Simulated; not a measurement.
# CdTeSe4: from a guess to a relaxed structure

Where does this trial cell of CdTeSe4 go when cell and atoms are let free?

Method: DFT PBE, scalar-relativistic, plane waves, PAW.

## Step 1: The system as given

It takes space group F-43m (No. 216, cubic). Conventional cell: a = 8.747 Å, b = 8.747 Å, c = 8.747 Å, α = 90.00°, β = 90.00°, γ = 90.00°. Cd (site symmetry -43m) has 12 Se at 3.63 Å and 4 Te at 3.79 Å as nearest neighbours. Te (site symmetry -43m) has 12 Se at 3.63 Å and 4 Cd at 3.79 Å as nearest neighbours. Around Se (site symmetry 3m) lie 6 Se at 3.09 to 3.10 Å and 3 Te at 3.63 Å and 3 Cd at 3.63 Å.

Structure file:

```xyz
6
Lattice="0.0000 4.3733 4.3733 4.3733 0.0000 4.3733 4.3733 4.3733 0.0000" Properties=species:S:1:pos:R:3 pbc="T T T"
Cd    6.5599    6.5599    6.5599
Te    0.0000    0.0000    0.0000
Se    5.4692    5.4692    3.2774
Se    3.2774    5.4692    5.4692
Se    3.2774    3.2774    3.2774
Se    5.4692    3.2774    5.4692
```

Recipe of the guess: species swapped into a database cell of HoInPt4 (F-43m, No. 216), with Cd on the Ho sites, Te on the In sites and Se on the Pt sites. Its size is a rough estimate.

## Step 2: A first look at the guess

The input, input.yaml:

```yaml
crystal:
  lattice:
    - [0.0, 4.37328901, 4.37328901]
    - [4.37328901, 0.0, 4.37328901]
    - [4.37328901, 4.37328901, 0.0]
  atoms:
    - { symbol: Cd, position: [0.75, 0.75, 0.75] }
    - { symbol: Te, position: [0.0, 0.0, 0.0] }
    - { symbol: Se, position: [0.374704, 0.374704, 0.87588799] }
    - { symbol: Se, position: [0.87588799, 0.374704, 0.374704] }
    - { symbol: Se, position: [0.374704, 0.374704, 0.374704] }
    - { symbol: Se, position: [0.374704, 0.87588799, 0.374704] }
basis:
  ecutwfc: 420
kpoints:
  mp_grid: { grid: [4, 4, 4] }
hamiltonian:
  xc: pbe
scf:
  occupations: { method: gaussian, width: 0.1 }
  lower_state_search: "off"
output:
  forces: true
  stress: true
  eigenvalues: true
```

Started as:

```sh
dft run input.yaml --threads 1 --pin off --max-ram 2560MiB --backend cpu --events-out ev --progress --plain --runs-dir out
```

The log of the run, cut to the lines that bear on the results:

```text
Warning: RAYON_NUM_THREADS=1 ignored (pool sized by the plan → 1); use --threads N
[...]
Pseudopotentials: kind: paw
Pseudopotential: Cd, paw, valence charge 20, recommended cutoff 420 eV (normal), Cd.paw
Pseudopotential: Te, paw, valence charge 16, recommended cutoff 420 eV (normal), Te.paw
Pseudopotential: Se, paw, valence charge 16, recommended cutoff 420 eV (normal), Se.paw
Functional definition: PBE
[...]
Crystal: 6 atoms, lattice volume = 167.284 Å³
Basis set: ecut = 420 eV, 3287 PW (Γ), exchange–correlation on 90×90×90 points (8 copies of the dense FFT grid, shifted against one another)
Bands: 60, of which v1, the nominal top of the filled ones, is band 50 counted from 1 (49 counted from 0)
Symmetry: 24 space group operations
Space group: F-43m (ITA 216), of the structure as read, at distance tolerance 5.5e-5 Å
k-points: 8 of 64 (time reversal used)
[...]
SCF iter   1: F=—  HF=-37106.571603 eV  |F-HF|=—  |Δ(HF+E_count)|=         —  Δρ=3.59e-3  dr2=7.80e-2  ethr=1.77e-3  ⟨swp⟩=7.6  Hψ=1739  notcnv=0  defer=5
[...]
SCF iter   8: F=-37106.558508 eV  HF=-37106.558508 eV  |F-HF|=6.55e-10  |Δ(HF+E_count)|=   2.42e-9  Δρ=1.77e-6  dr2=8.09e-9  ethr=1.00e-10  ⟨swp⟩=10.0  Hψ=1837  notcnv=0
[...]
SCF converged after 8 iterations
Free energy (F): -37106.558508 eV
[...]
E sigma→0 (E₀):  -37106.521941 eV
Entropy (-TS):   -0.073134 eV (-12.189 meV/atom)
Fermi energy:    7.993230 eV
[...]
--- Forces (eV/Å), atoms counted from 1 ---
  atom   1  Cd     0.00000000    -0.00000000    -0.00000000
  atom   2  Te     0.00000000    -0.00000000     0.00000000
  atom   3  Se    -0.00632207    -0.00632207     0.00632207
  atom   4  Se     0.00632207    -0.00632207    -0.00632207
  atom   5  Se     0.00632207     0.00632207     0.00632207
  atom   6  Se    -0.00632207     0.00632207    -0.00632207
[...]
--- Stress (GPa, compression-positive) ---
       -5.571707      -0.000000       0.000000
        0.000000      -5.571707      -0.000000
        0.000000      -0.000000      -5.571707
  P = ⅓ Tr σ = -5.5717 GPa (-55.717 kbar)
--- Band table (eV; the first three rows and the last of 8) ---
[...]
```

Wall time 7.2 s (1 thread of Intel Xeon at 2.70GHz, shared host); peak memory 0.45 GiB.

Read-out: pressure -5.6 GPa, largest force 0.01 eV/Å, gap on this mesh none (metal). A cheap, loose relaxation comes first.

## Step 3: Rough relaxation on the coarse mesh

input.yaml, as its differences from that of step 2:

```diff
@@ -25 +25,6 @@
   eigenvalues: true
+relax:
+  adjacent_minimum: "off"
+  f_tol: 0.04
+  max_steps: 70
+  cell: { stress_tol: 0.4 }
```

Started as:

```sh
dft run input.yaml --threads 1 --pin off --max-ram 2560MiB --backend cpu --events-out ev --progress --plain --runs-dir out
```

The log of the run:

```text
Warning: RAYON_NUM_THREADS=1 ignored (pool sized by the plan → 1); use --threads N
Engine: dft, x86_64-unknown-linux-gnu
Pseudopotentials: kind: paw
Pseudopotential: Cd, paw, valence charge 20, recommended cutoff 420 eV (normal), Cd.paw
Pseudopotential: Te, paw, valence charge 16, recommended cutoff 420 eV (normal), Te.paw
Pseudopotential: Se, paw, valence charge 16, recommended cutoff 420 eV (normal), Se.paw
Functional definition: PBE
  parameter kappa = 0.804
  parameter beta = 0.06672455060314922
  exchange = pbe_x(kappa = kappa, mu = beta*pi^2/3)
  correlation = pbe_c(beta = beta)
Crystal: 6 atoms, lattice volume = 167.284 Å³
Basis set: ecut = 420 eV, 3287 PW (Γ), exchange–correlation on 90×90×90 points (8 copies of the dense FFT grid, shifted against one another)
Bands: 60, of which v1, the nominal top of the filled ones, is band 50 counted from 1 (49 counted from 0)
Symmetry: 24 space group operations
Space group: F-43m (ITA 216), of the structure as read, at distance tolerance 5.5e-5 Å
k-points: 8 of 64 (time reversal used)
Non-local potential: Cd, projectors of the file, l = 0: 3, l = 1: 2, l = 2: 2, l = 3: 1
Non-local potential: Te, projectors of the file, l = 0: 2, l = 1: 2, l = 2: 2, l = 3: 2
Non-local potential: Se, projectors of the file, l = 0: 2, l = 1: 2, l = 2: 3, l = 3: 1
PAW form: soft (Blöchl's): semilocal exchange-correlation on the pseudo side does not see the compensation charge
PAW one-centre angular grid: Cd, 590 points (default); XC on 64 Gauss nodes
PAW one-centre angular grid: Te, 590 points (default); XC on 64 Gauss nodes
PAW one-centre angular grid: Se, 590 points (default); XC on 64 Gauss nodes
Initial density: superposition of atomic densities (neutral atoms: chi_scale 0, normalization atom), corrected by the library's trained network
Initial wavefunctions: pseudopotential atomic-orbital guess
Functional: x = pbe(κ = 0.804, μ = 0.2195149727645171), c = pbe(β = 0.06672455060314922)
SCF iter   1: F=—  HF=-37106.571603 eV  |F-HF|=—  |Δ(HF+E_count)|=         —  Δρ=3.59e-3  dr2=7.80e-2  ethr=1.77e-3  ⟨swp⟩=7.6  Hψ=1739  notcnv=0  defer=5
preconditioner: auto → Kerker (q_TF=auto, 2.504 Å⁻¹)  [metal: Δε(μ)=0.026 eV  Ē_g=9.278 eV  σ=0.100 eV  W_gap=0.15  n_scr=58 (ndim 8)  ℏωp=18.6 eV  f_vac=0.000  D(μ)=13.83/eV (n_scr^D=168)]
SCF iter   2: F=—  HF=-37106.564830 eV  |F-HF|=—  |Δ(HF+E_count)|=   6.77e-3  Δρ=2.29e-3  dr2=3.54e-2  ethr=7.80e-5  ⟨swp⟩=1.6  Hψ=561  notcnv=0  defer=5
SCF iter   3: F=—  HF=-37106.558532 eV  |F-HF|=—  |Δ(HF+E_count)|=   6.30e-3  Δρ=3.52e-4  dr2=2.18e-4  ethr=3.54e-5  ⟨swp⟩=1.6  Hψ=472  notcnv=0  defer=5
SCF iter   4: F=—  HF=-37106.558449 eV  |F-HF|=—  |Δ(HF+E_count)|=   8.24e-5  Δρ=2.36e-4  dr2=7.64e-5  ethr=2.18e-7  ⟨swp⟩=2.2  Hψ=846  notcnv=0  defer=5
SCF iter   5: F=—  HF=-37106.558509 eV  |F-HF|=—  |Δ(HF+E_count)|=   5.96e-5  Δρ=6.92e-5  dr2=1.81e-5  ethr=7.64e-8  ⟨swp⟩=2.0  Hψ=564  notcnv=0  defer=5
SCF iter   6: F=—  HF=-37106.558508 eV  |F-HF|=—  |Δ(HF+E_count)|=   1.04e-6  Δρ=2.05e-5  dr2=1.38e-6  ethr=1.81e-8  ⟨swp⟩=2.1  Hψ=598  notcnv=0  defer=5
SCF iter   7: F=—  HF=-37106.558508 eV  |F-HF|=—  |Δ(HF+E_count)|=   1.12e-7  Δρ=6.75e-6  dr2=1.36e-7  ethr=1.38e-9  ⟨swp⟩=2.1  Hψ=663  notcnv=0  defer=5
SCF iter   8: F=-37106.558508 eV  HF=-37106.558508 eV  |F-HF|=6.55e-10  |Δ(HF+E_count)|=   2.42e-9  Δρ=1.77e-6  dr2=8.09e-9  ethr=1.00e-10  ⟨swp⟩=10.0  Hψ=1837  notcnv=0
SCF 1 converged in 8 iterations: F = -37106.558508 eV  dr2 = 8.09e-9
relax step   1: F+E_penalty+E_count = -37106.55850813 eV  Δ(F+E_penalty+E_count) = +0.000e0 eV  max|allowed force component| = 6.322e-3 eV/Å  Δτ_max = 0.0000 Å  P = -5.572 GPa  Ω = 167.284 Å³  (8 SCF iters, dr2 threshold 1.00e-7 eV, accepted)
Crystal: 6 atoms, lattice volume = 144.957 Å³
Basis set: ecut = 420 eV, 2741 PW (Γ), exchange–correlation on 90×90×90 points (8 copies of the dense FFT grid, shifted against one another)
Initial density: handed on by an earlier stage of this run
Initial wavefunctions: those handed on with the density
iter 1 solved again at ethr=5.12e-4 eV; its pass at ethr=3.10e-3 eV (dr2=5.12e-1 eV) is discarded
SCF iter   1: F=—  HF=-37107.118000 eV  |F-HF|=—  |Δ(HF+E_count)|=         —  Δρ=9.26e-3  dr2=5.05e-1  ethr=5.12e-4  ⟨swp⟩=1.9  Hψ=2118  notcnv=0
preconditioner: auto → Kerker (q_TF=auto, 2.565 Å⁻¹)  [metal: Δε(μ)=0.015 eV  Ē_g=9.903 eV  σ=0.100 eV  W_gap=0.09  n_scr=50 (ndim 8)  ℏωp=20.0 eV  f_vac=0.000  D(μ)=11.53/eV (n_scr^D=136)]
SCF iter   2: F=—  HF=-37107.069239 eV  |F-HF|=—  |Δ(HF+E_count)|=   4.88e-2  Δρ=5.31e-3  dr2=1.80e-1  ethr=5.05e-4  ⟨swp⟩=2.0  Hψ=492  notcnv=0
SCF iter   3: F=—  HF=-37107.042819 eV  |F-HF|=—  |Δ(HF+E_count)|=   2.64e-2  Δρ=8.97e-4  dr2=3.61e-3  ethr=1.80e-4  ⟨swp⟩=1.9  Hψ=546  notcnv=0  defer=3
SCF iter   4: F=—  HF=-37107.042479 eV  |F-HF|=—  |Δ(HF+E_count)|=   3.39e-4  Δρ=4.10e-4  dr2=2.87e-4  ethr=3.61e-6  ⟨swp⟩=2.0  Hψ=837  notcnv=0  defer=3
SCF iter   5: F=—  HF=-37107.042496 eV  |F-HF|=—  |Δ(HF+E_count)|=   1.68e-5  Δρ=1.49e-4  dr2=5.66e-5  ethr=2.87e-7  ⟨swp⟩=2.0  Hψ=840  notcnv=0  defer=3
SCF iter   6: F=—  HF=-37107.042487 eV  |F-HF|=—  |Δ(HF+E_count)|=   8.61e-6  Δρ=5.35e-5  dr2=6.62e-6  ethr=5.66e-8  ⟨swp⟩=2.2  Hψ=871  notcnv=0  defer=3
SCF iter   7: F=-37107.042487 eV  HF=-37107.042487 eV  |F-HF|=1.55e-7  |Δ(HF+E_count)|=   6.25e-8  Δρ=1.14e-5  dr2=2.78e-7  ethr=6.00e-10  ⟨swp⟩=6.0  Hψ=2254  notcnv=0
SCF 2 converged in 7 iterations: F = -37107.042487 eV  dr2 = 2.78e-7
relax step   2: F+E_penalty+E_count = -37107.04248724 eV  Δ(F+E_penalty+E_count) = -4.840e-1 eV  max|allowed force component| = 2.295e-2 eV/Å  Δτ_max = 0.0025 Å  P = -0.569 GPa  Ω = 144.957 Å³  energy of the carried Pulay correction = +2.935e-3 eV  (7 SCF iters, dr2 threshold 6.00e-7 eV, accepted)
Crystal: 6 atoms, lattice volume = 142.758 Å³
iter 1 solved again at ethr=6.52e-6 eV; its pass at ethr=3.10e-3 eV (dr2=6.52e-3 eV) is discarded
SCF iter   1: F=—  HF=-37107.047405 eV  |F-HF|=—  |Δ(HF+E_count)|=         —  Δρ=1.08e-3  dr2=6.50e-3  ethr=6.52e-6  ⟨swp⟩=1.2  Hψ=2026  notcnv=0
preconditioner: auto → Kerker (q_TF=auto, 2.571 Å⁻¹)  [metal: Δε(μ)=0.035 eV  Ē_g=9.907 eV  σ=0.100 eV  W_gap=0.20  n_scr=50 (ndim 8)  ℏωp=20.1 eV  f_vac=0.000  D(μ)=12.46/eV (n_scr^D=168)]
SCF iter   2: F=—  HF=-37107.046728 eV  |F-HF|=—  |Δ(HF+E_count)|=   6.78e-4  Δρ=6.39e-4  dr2=2.46e-3  ethr=6.50e-6  ⟨swp⟩=1.0  Hψ=480  notcnv=0
SCF iter   3: F=—  HF=-37107.046317 eV  |F-HF|=—  |Δ(HF+E_count)|=   4.10e-4  Δρ=1.26e-4  dr2=7.24e-5  ethr=2.46e-6  ⟨swp⟩=1.5  Hψ=484  notcnv=0
SCF iter   4: F=—  HF=-37107.046355 eV  |F-HF|=—  |Δ(HF+E_count)|=   3.77e-5  Δρ=6.00e-5  dr2=8.20e-6  ethr=7.24e-8  ⟨swp⟩=2.4  Hψ=730  notcnv=0
SCF iter   5: F=—  HF=-37107.046354 eV  |F-HF|=—  |Δ(HF+E_count)|=   1.08e-6  Δρ=1.75e-5  dr2=9.29e-7  ethr=8.20e-9  ⟨swp⟩=2.0  Hψ=843  notcnv=0
SCF iter   6: F=-37107.046354 eV  HF=-37107.046354 eV  |F-HF|=7.25e-8  |Δ(HF+E_count)|=   2.82e-7  Δρ=7.60e-6  dr2=1.28e-7  ethr=6.00e-10  ⟨swp⟩=6.2  Hψ=2054  notcnv=0
SCF 3 converged in 6 iterations: F = -37107.046354 eV  dr2 = 1.28e-7
relax step   3: F+E_penalty+E_count = -37107.04635375 eV  Δ(F+E_penalty+E_count) = -3.867e-3 eV  max|allowed force component| = 2.221e-2 eV/Å  Δτ_max = 0.0065 Å  P = +0.209 GPa  Ω = 142.758 Å³  energy of the carried Pulay correction = +3.265e-3 eV  (6 SCF iters, dr2 threshold 6.00e-7 eV, accepted)
Basis set: ecut = 420 eV, 2741 PW (Γ), exchange–correlation on 80×80×80 points (8 copies of the dense FFT grid, shifted against one another)
Initial wavefunctions: pseudopotential atomic-orbital guess (no wavefunctions were taken with the density)
iter 1 solved again at ethr=5.02e-8 eV; its pass at ethr=3.10e-3 eV (dr2=5.02e-5 eV) is discarded
SCF iter   1: F=—  HF=-37107.043265 eV  |F-HF|=—  |Δ(HF+E_count)|=         —  Δρ=1.98e-4  dr2=8.68e-6  ethr=5.02e-8  ⟨swp⟩=4.0  Hψ=2931  notcnv=0
preconditioner: auto → Kerker (q_TF=auto, 2.571 Å⁻¹)  [metal: Δε(μ)=0.053 eV  Ē_g=9.899 eV  σ=0.100 eV  W_gap=0.29  n_scr=50 (ndim 8)  ℏωp=20.1 eV  f_vac=0.000  D(μ)=12.42/eV (n_scr^D=168)]
SCF iter   2: F=—  HF=-37107.043251 eV  |F-HF|=—  |Δ(HF+E_count)|=   1.43e-5  Δρ=9.71e-5  dr2=2.38e-6  ethr=8.68e-9  ⟨swp⟩=2.0  Hψ=823  notcnv=0
SCF iter   3: F=—  HF=-37107.043254 eV  |F-HF|=—  |Δ(HF+E_count)|=   3.18e-6  Δρ=3.02e-5  dr2=3.89e-7  ethr=2.38e-9  ⟨swp⟩=2.0  Hψ=821  notcnv=0
SCF iter   4: F=—  HF=-37107.043254 eV  |F-HF|=—  |Δ(HF+E_count)|=   1.88e-7  Δρ=3.89e-6  dr2=2.90e-8  ethr=3.89e-10  ⟨swp⟩=2.0  Hψ=607  notcnv=0
SCF iter   5: F=—  HF=-37107.043254 eV  |F-HF|=—  |Δ(HF+E_count)|=   3.99e-9  Δρ=1.56e-6  dr2=7.22e-9  ethr=2.90e-11  ⟨swp⟩=2.2  Hψ=876  notcnv=0
SCF iter   6: F=-37107.043254 eV  HF=-37107.043254 eV  |F-HF|=6.18e-10  |Δ(HF+E_count)|=  9.09e-10  Δρ=3.79e-7  dr2=7.76e-10  ethr=3.84e-12  ⟨swp⟩=5.8  Hψ=1854  notcnv=0
SCF 4 converged in 6 iterations: F = -37107.043254 eV  dr2 = 7.76e-10
relax step   4: F+E_penalty+E_count = -37107.04325406 eV  Δ(F+E_penalty+E_count) = +3.100e-3 eV  max|allowed force component| = 2.220e-2 eV/Å  Δτ_max = 0.0000 Å  P = +0.202 GPa  Ω = 142.758 Å³  stress off target by 2.02e-1 GPa  SCF on the basis re-selected at this cell (its energy is not comparable with the rows above)  (6 SCF iters)
basis re-selected at this cell: Δ(F+E_penalty+E_count) = +3.100e-3 eV, ΔP = -0.007 GPa vs the last step (what re-selecting the basis moved, of the pressure what is left beyond the Pulay correction that the steps carried, after the strain that the cell walked since its last selection, with what the two solves' SCF thresholds leave and, on support functions, any second-order correction that the steps lacked; it is no measure of the basis error at this ecutwfc). The dense FFT grid was sized anew with the basis: this SCF ran on 40×40×40 points, the steps before it on 45×45×45, so part of this shift can come from that change (see relax.cell in the input reference). This SCF's stress stands 2.02e-1 GPa from its target on what of the cell is left free (relax.cell.stress_tol is 4.00e-1 GPa) and its largest allowed force component is 2.22e-2 eV/Å (relax.f_tol is 4.00e-2 eV/Å): within both
SCF converged after 6 iterations
Free energy (F): -37107.043254 eV
Harris-Foulkes:  -37107.043254 eV  (|F-HF|=6.18e-10)
Internal energy: -37106.981137 eV  (E = F + TS)
E sigma→0 (E₀):  -37107.012195 eV
Entropy (-TS):   -0.062117 eV (-10.353 meV/atom)
Fermi energy:    10.462854 eV
--- Per-component energies (eV) ---
  E_band       = -2120.855983
  E_kinetic    = 1151.117877
  E_local      = -13105.759746  (includes V_loc(G=0)·N_el)
  E_nonlocal   = -2653.563370
  E_hartree    = 6626.355238
  E_xc         = -713.077447
  E_vxc        = -712.087107  (∫ρ·V_xc dr)
  E_paw        = -16394.892121  (= ΣΔE_a)
  E_vpaw       = -53.272210  (= ΣTr[D̂ρ^β])
  E_aug_tail   = -0.002547  (compensation charges beyond the density's cutoff)
  E_ewald      = -12017.159020
  E_smearing   = -0.062117  (= −TS)
  E_closure    = -0.000000  (closes the sum)
  Σ components = -37107.043254   (vs F -37107.043254, Δ=0.00e0)
--- Forces (eV/Å), atoms counted from 1 ---
  atom   1  Cd     0.00000000    -0.00000000    -0.00000000
  atom   2  Te     0.00000000    -0.00000000     0.00000000
  atom   3  Se    -0.02219964    -0.02219964     0.02219964
  atom   4  Se     0.02219964    -0.02219964    -0.02219964
  atom   5  Se     0.02219964     0.02219964     0.02219964
  atom   6  Se    -0.02219964     0.02219964    -0.02219964
  max |Σ_I F_I| component: 7.98e-17 eV/Å
--- Stress (GPa, compression-positive) ---
        0.202243       0.000000       0.000000
        0.000000       0.202243       0.000000
        0.000000      -0.000000       0.202243
  P = ⅓ Tr σ = 0.2022 GPa (2.022 kbar)
--- Band table (eV; the first three rows and the last of 8) ---
  k-point 0: bands = ["-92.1351", "-53.2018", "-53.2018", "-53.2018", "-37.9750", "-37.9625", "-37.9625", "-37.9625", "-37.9450", "-37.9450", "-37.9420", "-37.9420", "-37.9420", "-37.9296", "-37.9296", "-37.9296", "-37.8667", "-37.8667", "-37.8667", "-37.8654", "-37.8654", "-37.8625", "-37.8625", "-37.8625", "-26.5615", "-26.5615", "-26.5615", "-26.5604", "-26.5604", "-4.9725", "-1.6631", "-1.6631", "-1.6631", "0.0141", "1.9459", "1.9459", "1.9554", "1.9554", "1.9554", "3.3076", "5.2808", "5.2808", "5.2808", "7.0257", "7.0257", "8.8578", "8.8578", "8.8578", "8.8941", "11.5290", "11.5290", "11.5290", "12.4516", "12.4516", "12.4516", "15.9370", "15.9370", "15.9370", "17.6300", "17.8292"]
  k-point 1: bands = ["-92.1351", "-53.2018", "-53.2018", "-53.2018", "-37.9735", "-37.9633", "-37.9622", "-37.9622", "-37.9442", "-37.9442", "-37.9427", "-37.9411", "-37.9411", "-37.9315", "-37.9315", "-37.9296", "-37.8668", "-37.8664", "-37.8664", "-37.8653", "-37.8653", "-37.8631", "-37.8631", "-37.8625", "-26.5615", "-26.5615", "-26.5615", "-26.5604", "-26.5604", "-4.7173", "-2.3114", "-1.7001", "-1.7001", "-0.0988", "1.9390", "1.9390", "1.9943", "1.9943", "2.0076", "3.9650", "5.4879", "5.4879", "5.7594", "6.8399", "6.8399", "8.0952", "9.6190", "9.6190", "10.0147", "10.4487", "10.4487", "11.5125", "11.5579", "12.4587", "12.4587", "14.2855", "15.5927", "15.5927", "18.0287", "18.5148"]
  k-point 2: bands = ["-92.1351", "-53.2018", "-53.2018", "-53.2018", "-37.9717", "-37.9645", "-37.9619", "-37.9619", "-37.9438", "-37.9438", "-37.9433", "-37.9386", "-37.9386", "-37.9347", "-37.9347", "-37.9296", "-37.8668", "-37.8660", "-37.8660", "-37.8650", "-37.8650", "-37.8639", "-37.8639", "-37.8625", "-26.5615", "-26.5615", "-26.5615", "-26.5604", "-26.5604", "-4.3003", "-3.0497", "-1.7360", "-1.7360", "-0.1771", "1.9650", "1.9650", "2.0009", "2.0009", "2.0155", "4.4113", "5.4774", "5.4774", "6.8135", "7.6883", "7.6883", "8.1602", "8.3907", "8.3907", "9.2682", "10.6813", "10.7717", "10.7717", "11.5873", "12.5843", "12.5843", "15.0543", "15.3210", "15.3210", "17.4910", "18.1135"]
  k-point 7: bands = ["-92.1351", "-53.2018", "-53.2018", "-53.2018", "-37.9684", "-37.9680", "-37.9613", "-37.9613", "-37.9440", "-37.9439", "-37.9404", "-37.9403", "-37.9367", "-37.9363", "-37.9332", "-37.9332", "-37.8664", "-37.8663", "-37.8654", "-37.8653", "-37.8646", "-37.8645", "-37.8635", "-37.8635", "-26.5615", "-26.5615", "-26.5615", "-26.5604", "-26.5604", "-3.6747", "-3.6323", "-1.9683", "-1.8458", "-0.2483", "1.9722", "1.9890", "1.9899", "2.0077", "2.0249", "5.1088", "5.4809", "5.7090", "7.3630", "7.5895", "7.6967", "7.7808", "7.9938", "9.4492", "10.0499", "10.5032", "10.6146", "10.8793", "10.8915", "11.2801", "11.4278", "14.2237", "15.4470", "15.8832", "17.9467", "18.0214"]
--- Relaxed structure (3 steps of the walk, 3 accepted, 1 SCFs on fresh bases) ---
  F+E_penalty+E_count = -37107.04325406 eV   max|allowed force component| = 2.220e-2 eV/Å   (the final SCF, on the basis selected at the relaxed cell)
  cell:  # Å, volume = 142.7580 Å³
    - [-4.6877422702639425e-33, 4.148172818460679, 4.148172818460679]
    - [4.148172818460679, -2.0381488131582354e-34, 4.148172818460679]
    - [4.148172818460679, 4.148172818460679, -4.7896497109218544e-33]
  atoms:
    - { symbol: Cd, position: [0.7500000000000001, 0.7500000000000001, 0.7500000000000001] }
    - { symbol: Te, position: [1.154416376148257e-17, 1.1568955220954067e-17, 1.1651593419192384e-17] }
    - { symbol: Se, position: [0.3753041593505656, 0.3753041593505656, 0.8740875219483034] }
    - { symbol: Se, position: [0.8740875219483034, 0.3753041593505656, 0.3753041593505655] }
    - { symbol: Se, position: [0.3753041593505656, 0.3753041593505656, 0.3753041593505656] }
    - { symbol: Se, position: [0.3753041593505656, 0.8740875219483034, 0.3753041593505655] }
```

It took 40 s on 1 thread of Intel Xeon at 2.70GHz, shared host; peak memory 0.48 GiB.

Step by step:

| step | E - E(step 1) (eV/cell) | largest force component (eV/Å) | pressure (GPa) | volume (Å³) |
| --- | --- | --- | --- | --- |
| 1 | 0.0000 | 0.0063 | -5.57 | 167.28 |
| 2 | -0.4840 | 0.0229 | -0.57 | 144.96 |
| 3 | -0.4878 | 0.0222 | 0.21 | 142.76 |
| 4 | -0.4847 | 0.0222 | 0.20 | 142.76 |

Step 1 is the start. Step 4 repeats the geometry before it on a plane-wave basis chosen anew for that cell, so its energy need not be comparable with the rows above.

Lengths and angles in the start's conventional setting:

|  | before | after | change |
| --- | --- | --- | --- |
| a (Å) | 8.747 | 8.296 | -5.1 % |
| b (Å) | 8.747 | 8.296 | -5.1 % |
| c (Å) | 8.747 | 8.296 | -5.1 % |
| volume (Å³/atom) | 27.88 | 23.79 | -14.7 % |
| shortest distance (Å) | 3.085 | 2.926 | -5.2 % |
| space group (0.01 Å) | F-43m | F-43m | same |

The run keeps the 24 symmetry operations of the start, so it could not have lowered the symmetry.

[end of part 1 of 2]
